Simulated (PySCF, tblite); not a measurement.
# C₃H₈AlNSe: geometry, infrared bands and NMR shifts

Wanted: the infrared bands and NMR shifts of C₃H₈AlNSe (`CC[Se]C#[N+][AlH3-]`), by calculation.

Computed with tblite 0.8.0 and PySCF 2.14.0, with density-fitted response routines of our own, on a single molecule in the gas phase. Atoms are numbered from 0 throughout.

### Step 1. The starting structure

14 atoms, charge 0, multiplicity 1; geometry from: force field or distance geometry start.

Bonds of the start (Å): C0–C1 1.51, C1–Se2 1.94, Se2–C3 1.88, C3–N4 1.16, N4–Al5 1.86, C0–H6 1.12, C0–H7 1.11, C0–H8 1.11, C1–H9 1.11, C1–H10 1.12, Al5–H11 1.60, Al5–H12 1.60, Al5–H13 1.60.

### Step 2. Geometry optimisation with GFN2-xTB

Job settings and geometry (Å):

```
{"job": {"kind": "relax", "xc": "GFN2-xTB", "basis": "xTB"}, "charge": 0, "multiplicity": 1}
C     -3.138500    -0.214200     0.198300
C     -1.636900    -0.211900     0.061500
Se    -1.001600     1.504400    -0.590800
C      0.790000     0.936500    -0.551200
N      1.889800     0.571300    -0.502900
Al     3.660200    -0.005700    -0.459400
H     -3.466300     0.582800     0.906300
H     -3.487000    -1.191200     0.582600
H     -3.607600    -0.027700    -0.790500
H     -1.327000    -1.018100    -0.629600
H     -1.180300    -0.415300     1.063800
H      3.854600    -1.015700     0.768800
H      4.623600     1.255900    -0.258300
H      4.026300    -0.751400    -1.825700
```

Launch:

```sh
> OMP_NUM_THREADS=1 python probes_run.py task.json out
```

One launch serves the whole session: the jobs run in the order shown.

What it wrote:

```text
step      E/eV     max force
  0    -479.46771    2.859
  1    -479.70469    1.886
  2    -479.85965    0.654
  3    -479.88045    0.643
  4    -479.90450    1.905
  5    -479.92121    1.009
  6    -479.92935    0.412
  7    -479.93658    0.325
  8    -479.94496    0.530
  9    -479.95281    0.433
 10    -479.95820    0.204
 11    -479.96257    0.198
 12    -479.96726    0.358
 13    -479.97132    0.324
 14    -479.97348    0.143
 15    -479.97447    0.094
 16    -479.97519    0.156
 17    -479.97598    0.173
 18    -479.97684    0.109
 19    -479.97772    0.104
 20    -479.97860    0.104
 21    -479.97937    0.121
 22    -479.97993    0.082
 23    -479.98034    0.076
 24    -479.98079    0.098
 25    -479.98132    0.121
 26    -479.98174    0.081
 27    -479.98193    0.043
 28    -479.98199    0.020
 29    -479.98203    0.026
 30    -479.98206    0.027
 31    -479.98210    0.021
 32    -479.98214    0.019
 33    -479.98220    0.034
 34    -479.98232    0.044
 35    -479.98249    0.038
 36    -479.98268    0.037
 37    -479.98283    0.030
 38    -479.98297    0.037
 39    -479.98315    0.037
 40    -479.98349    0.058
 41    -479.98399    0.070
 42    -479.98451    0.055
 43    -479.98486    0.040
 44    -479.98509    0.039
 45    -479.98541    0.044
 46    -479.98606    0.077
 47    -479.98724    0.112
 48    -479.98864    0.132
 49    -479.98962    0.192
 50    -479.99048    0.170
 51    -479.99128    0.076
 52    -479.99180    0.061
 53    -479.99353    0.145
 54    -479.99462    0.127
 55    -479.99539    0.090
 56    -479.99600    0.065
 57    -479.99671    0.077
 58    -479.99730    0.076
 59    -479.99808    0.099
 60    -479.99912    0.091
 61    -480.00029    0.063
 62    -480.00131    0.073
 63    -480.00213    0.073
 64    -480.00291    0.101
 65    -480.00382    0.070
 66    -480.00521    0.068
 67    -480.00782    0.107
 68    -480.00876    0.105
 69    -480.00998    0.070
 70    -480.01095    0.068
 71    -480.01188    0.085
 72    -480.01248    0.073
 73    -480.01299    0.056
 74    -480.01357    0.069
 75    -480.01444    0.125
 76    -480.01585    0.256
 77    -480.01777    0.331
 78    -480.02030    0.424
 79    -480.02356    0.399
 80    -480.02987    0.173
 81    -480.03265    0.192
 82    -480.03531    0.184
 83    -480.03725    0.169
 84    -480.03877    0.114
 85    -480.04019    0.132
 86    -480.04126    0.120
 87    -480.04205    0.072
 88    -480.04274    0.061
 89    -480.04325    0.134
 90    -480.04360    0.068
 91    -480.04395    0.074
 92    -480.04442    0.051
 93    -480.04470    0.036
 94    -480.04495    0.039
 95    -480.04511    0.029
 96    -480.04524    0.031
 97    -480.04536    0.032
 98    -480.04547    0.031
 99    -480.04556    0.032
100    -480.04567    0.034
101    -480.04584    0.036
102    -480.04608    0.048
103    -480.04638    0.063
104    -480.04670    0.070
105    -480.04703    0.060
106    -480.04748    0.067
107    -480.04803    0.073
108    -480.04854    0.069
109    -480.04889    0.059
110    -480.04919    0.039
111    -480.04947    0.038
112    -480.04972    0.040
113    -480.04985    0.022
114    -480.04991    0.023
115    -480.04995    0.019
116    -480.05000    0.021
117    -480.05010    0.045
118    -480.05020    0.051
119    -480.05034    0.043
120    -480.05054    0.046
121    -480.05084    0.051
122    -480.05125    0.088
123    -480.05175    0.119
124    -480.05231    0.106
125    -480.05288    0.075
126    -480.05336    0.046
127    -480.05367    0.051
128    -480.05376    0.156
129    -480.05400    0.039
130    -480.05411    0.028
131    -480.05428    0.036
132    -480.05438    0.035
133    -480.05449    0.025
134    -480.05454    0.032
135    -480.05458    0.022
136    -480.05460    0.015
137    -480.05461    0.010
138    -480.05463    0.015
139    -480.05465    0.020
140    -480.05469    0.027
141    -480.05473    0.020
142    -480.05479    0.020
143    -480.05488    0.027
144    -480.05506    0.037
145    -480.05537    0.048
146    -480.05593    0.063
147    -480.05671    0.085
148    -480.05783    0.116
149    -480.05897    0.097
150    -480.05883    0.100
151    -480.06103    0.087
152    -480.06150    0.046
153    -480.06205    0.043
154    -480.06248    0.031
155    -480.06270    0.030
156    -480.06281    0.020
157    -480.06291    0.023
158    -480.06297    0.015
159    -480.06305    0.011
160    -480.06310    0.017
161    -480.06315    0.019
162    -480.06317    0.019
163    -480.06318    0.012
164    -480.06319    0.006
```

The steps of the relaxation: (not every step is listed)

```csv
step,energy from step 0 (eV),largest force (eV/Å)
0,0.0000,2.8594
1,-0.2370,1.8863
2,-0.3919,0.6537
3,-0.4127,0.6431
4,-0.4368,1.9046
5,-0.4535,1.0085
6,-0.4616,0.4124
7,-0.4689,0.3253
8,-0.4772,0.5301
23,-0.5126,0.0763
38,-0.5153,0.0367
53,-0.5258,0.1455
68,-0.5410,0.1050
83,-0.5695,0.1689
98,-0.5778,0.0307
113,-0.5821,0.0224
128,-0.5861,0.1561
143,-0.5872,0.0273
158,-0.5953,0.0153
159,-0.5953,0.0108
160,-0.5954,0.0165
161,-0.5954,0.0194
162,-0.5955,0.0193
163,-0.5955,0.0122
164,-0.5955,0.0063
```

Close pairs (by a distance rule), those that changed most:

```csv
bond,before (Å),after (Å),change (Å)
N4–Al5,1.863,1.983,+0.121
Se2–C3,1.880,1.778,-0.102
C1–Se2,1.943,2.003,+0.061
Al5–H12,1.600,1.556,-0.044
C1–H10,1.120,1.091,-0.029
C0–H6,1.115,1.089,-0.027
C0–H8,1.110,1.089,-0.021
Al5–H11,1.602,1.583,-0.019
```

The end geometry stands in the next job.

### Step 3. Harmonic vibrations with GFN2-xTB

Job settings and geometry (Å):

```
{"job": {"kind": "ir", "xc": "GFN2-xTB", "basis": "xTB"}, "charge": 0, "multiplicity": 1}
C     -2.598343    -0.477874     0.145447
C     -1.145002    -0.130106    -0.085727
Se    -0.958569     1.789408    -0.628596
C      0.813190     1.649134    -0.666941
N      1.949822     1.430769    -0.653792
Al     2.963541    -0.217336    -0.218418
H     -3.027896     0.131137     0.939232
H     -2.669370    -1.523156     0.439566
H     -3.186025    -0.336492    -0.760297
H     -0.703345    -0.715264    -0.892948
H     -0.542148    -0.246683     0.815717
H      2.384566    -0.403826     1.243098
H      4.452551     0.193323    -0.407684
H      2.266351    -1.143506    -1.295800
```

What it wrote:

```text
mode    cm-1     km/mol
  1     -41.8      1.99
  2      39.4      0.99
  3      41.1      4.13
  4      70.8      0.21
  5     114.5      0.98
  6     225.0      0.00
  7     251.3      0.81
  8     315.4     19.16
  9     331.5      5.27
 10     387.7     14.79
 11     398.9     16.13
 12     405.5      6.81
 13     512.5      5.32
 14     602.6      0.13
 15     749.0    712.21
 16     759.4     37.32
 17     769.0    213.13
 18     777.0    463.70
 19     993.8      1.37
 20     998.8     21.47
 21    1077.3      1.15
 22    1202.5      0.01
 23    1211.5     56.34
 24    1398.0     20.84
 25    1421.2      0.02
 26    1476.4     11.60
 27    1480.2      3.49
 28    1597.7    455.88
 29    1617.8    114.11
 30    1731.5    355.63
 31    2207.2    538.63
 32    2974.8      1.15
 33    2977.9      1.45
 34    3026.6     16.64
 35    3028.3     11.67
 36    3036.1      4.46
```

The strongest bands and the atoms that carry them (share of the mass-weighted mode):

```csv
cm⁻¹,km/mol,atoms
749,712.2,"H13 36 %, H11 36 %, H12 20 %"
769,213.1,"H12 58 %, H13 17 %, H11 16 %"
777,463.7,"H11 45 %, H13 44 %"
1212,56.3,"H9 37 %, H10 36 %, C1 16 %"
1598,455.9,"H11 53 %, H13 42 %"
1618,114.1,"H13 54 %, H11 43 %"
1732,355.6,H12 97 %
2207,538.6,"C3 57 %, N4 43 %"
```

### Step 4. NMR shieldings: PBE0/pcSseg-1

Same as in step 3 but for these lines:

```diff
@@ -1,2 +1,2 @@
-{"job": {"kind": "ir", "xc": "GFN2-xTB", "basis": "xTB"}, "charge": 0, "multiplicity": 1}
+{"job": {"kind": "nmr", "xc": "PBE0", "basis": "pcSseg-1"}, "charge": 0, "multiplicity": 1}
 C     -2.598343    -0.477874     0.145447
```

With the program's defaults for keys left out, this is: GIAO PBE0/pcSseg-1 NMR shielding, non-relativistic, gas phase.

What it wrote:

```text
coarse grid: 54120 points
cycle   1  E = -2816.8503369139  dE = -5.449e-01  |g| = 8.266e-01  |ddm| = 3.496e+00
cycle   2  E = -2816.6592825684  dE =  1.911e-01  |g| = 1.156e+00  |ddm| = 1.110e+00
cycle   3  E = -2816.8811513610  dE = -2.219e-01  |g| = 4.497e-01  |ddm| = 9.245e-01
cycle   4  E = -2816.9227438810  dE = -4.159e-02  |g| = 7.624e-02  |ddm| = 2.649e-01
cycle   5  E = -2816.9235848765  dE = -8.410e-04  |g| = 1.858e-02  |ddm| = 6.955e-02
cycle   6  E = -2816.9236694064  dE = -8.453e-05  |g| = 6.450e-03  |ddm| = 2.038e-02
cycle   7  E = -2816.9236793598  dE = -9.953e-06  |g| = 1.040e-03  |ddm| = 5.520e-03
final grid: 112560 points
cycle   8  E = -2816.9237812104  dE =  1.179e-07  |g| = 1.341e-03  |ddm| = 2.392e-03
cycle   9  E = -2816.9237804864  dE =  7.239e-07  |g| = 2.244e-03  |ddm| = 2.417e-03
cycle  10  E = -2816.9237815895  dE = -1.103e-06  |g| = 5.218e-04  |ddm| = 1.517e-03
cycle  11  E = -2816.9237816503  dE = -6.085e-08  |g| = 5.517e-05  |ddm| = 3.599e-04
cycle  12  E = -2816.9237816509  dE = -6.239e-10  |g| = 1.162e-05  |ddm| = 5.394e-05
converged SCF energy = -2816.9237816509

GIAO shielding tensors (ppm)
atom      isotropic    diamagn.    paramagn.     s11        s22        s33       span
  0 C      171.906     244.931     -73.024    161.877    165.506    188.335     26.458
  1 C      148.597     251.283    -102.685    110.575    155.221    179.996     69.421
  2 Se    1725.597    2997.158   -1271.561   1312.718   1586.620   2277.454    964.736
  3 C       47.157     271.236    -224.079    -68.782    -67.652    277.906    346.689
  4 N      -27.495     338.538    -366.032   -187.454   -169.112    274.082    461.536
  5 Al     429.112     796.389    -367.277    412.437    432.024    442.877     30.440
  6 H       30.261      28.182       2.079     25.280     28.732     36.771     11.491
  7 H       29.765      27.762       2.003     24.931     26.483     37.882     12.952
  8 H       30.287      27.891       2.396     25.297     28.695     36.867     11.570
  9 H       27.502      32.763      -5.261     20.771     27.781     33.955     13.184
 10 H       27.499      33.271      -5.771     20.587     27.910     34.002     13.415
 11 H       27.181      31.399      -4.218     24.044     27.620     29.878      5.834
 12 H       27.931      29.694      -1.763     24.867     26.047     32.878      8.012
 13 H       27.181      31.287      -4.106     24.027     27.645     29.872      5.845
```

Wall time 13 s (1 thread of AMD EPYC 9R45, shared host); peak memory 0.78 GiB.

The references, computed at this level on geometries of the same kind, shield at (ppm): ¹H TMS 31.72, ¹³C TMS 186.9, ¹⁵N NH3 267.7, ⁷⁷Se Me2Se 1758, ²⁷Al AlH4- 490.0. Their shielding less the atom's gives the shift. The references are single molecules in the gas phase, so shifts against H2O, NH3 or PH3 are not on the usual liquid scales. Shifts against hydride references such as AlH4− lie on their own scale. Atoms listed in one row are averaged.

```csv
atoms,environment,σ (ppm),δ (ppm)
C3,nitrilium-type carbon,47.2,139.8
C1,sp3 CH2 bonded to Se,148.6,38.3
C0,methyl carbon,171.9,15.0
"H11, H12, H13",hydrogen on an aluminium bonded to N,27.43,4.29
"H9, H10",hydrogen on an sp3 CH2 bonded to Se,27.50,4.22
"H6, H7, H8",hydrogen on a methyl carbon,30.10,1.61
Se2,selenium bonded to 2 C,1726,33
N4,donor nitrogen of a Lewis adduct,-27.5,295.2
Al5,"aluminium bonded to N, 3 H",429.1,60.9
```

The run also stored atomic charges by several schemes (e):

```csv
atoms,Mulliken,IAO,Hirshfeld,ESP fit
C0,-0.26,-0.42,-0.11,-0.17
C1,-0.34,-0.32,-0.04,-0.18
Se2,0.18,0.34,0.20,0.08
C3,0.25,0.03,0.10,0.19
N4,-0.46,-0.20,-0.10,-0.22
Al5,0.64,0.44,0.28,0.69
```

Mayer bond orders: C0–C1 1.05, C1–Se2 0.95, Se2–C3 1.09, C3–N4 2.57, N4–Al5 0.36.

### Step 5. What came out

| quantity | value |
| --- | --- |
| strongest single infrared mode (GFN2-xTB) | 749 cm⁻¹, 712 km/mol |
| zero-point energy (GFN2-xTB) | 57.5 kcal/mol |
| ¹³C shifts against TMS (PBE0/pcSseg-1) | 139.8, 38.3, 15.0 ppm |
| ¹H shifts against TMS (PBE0/pcSseg-1) | 4.29, 4.22, 1.61 ppm |
| ⁷⁷Se shifts against Me2Se (PBE0/pcSseg-1) | 33 ppm |
| ¹⁵N shifts against NH3 (PBE0/pcSseg-1) | 295.2 ppm |
| ²⁷Al shifts against AlH4- (PBE0/pcSseg-1) | 60.9 ppm |

In words: Relaxing lowered the energy by 0.595 eV in 164 steps; the bonded pair that moved most is N4–Al5, from 1.863 to 1.983 Å. The lowest mode is imaginary (42i cm⁻¹), so the xTB geometry is not a minimum. The strongest single mode, at 749 cm⁻¹, moves mainly H13 and H11. Unscaled tight-binding wavenumbers are off by several per cent, some by more. Its intensities can rank the bands wrongly. At PBE0/pcSseg-1: Shielding is most anisotropic at Se2 (span 965 ppm, paramagnetic term -1272 ppm). Spin-orbit coupling is left out, which matters for shieldings and couplings at and beside the heavy atoms.
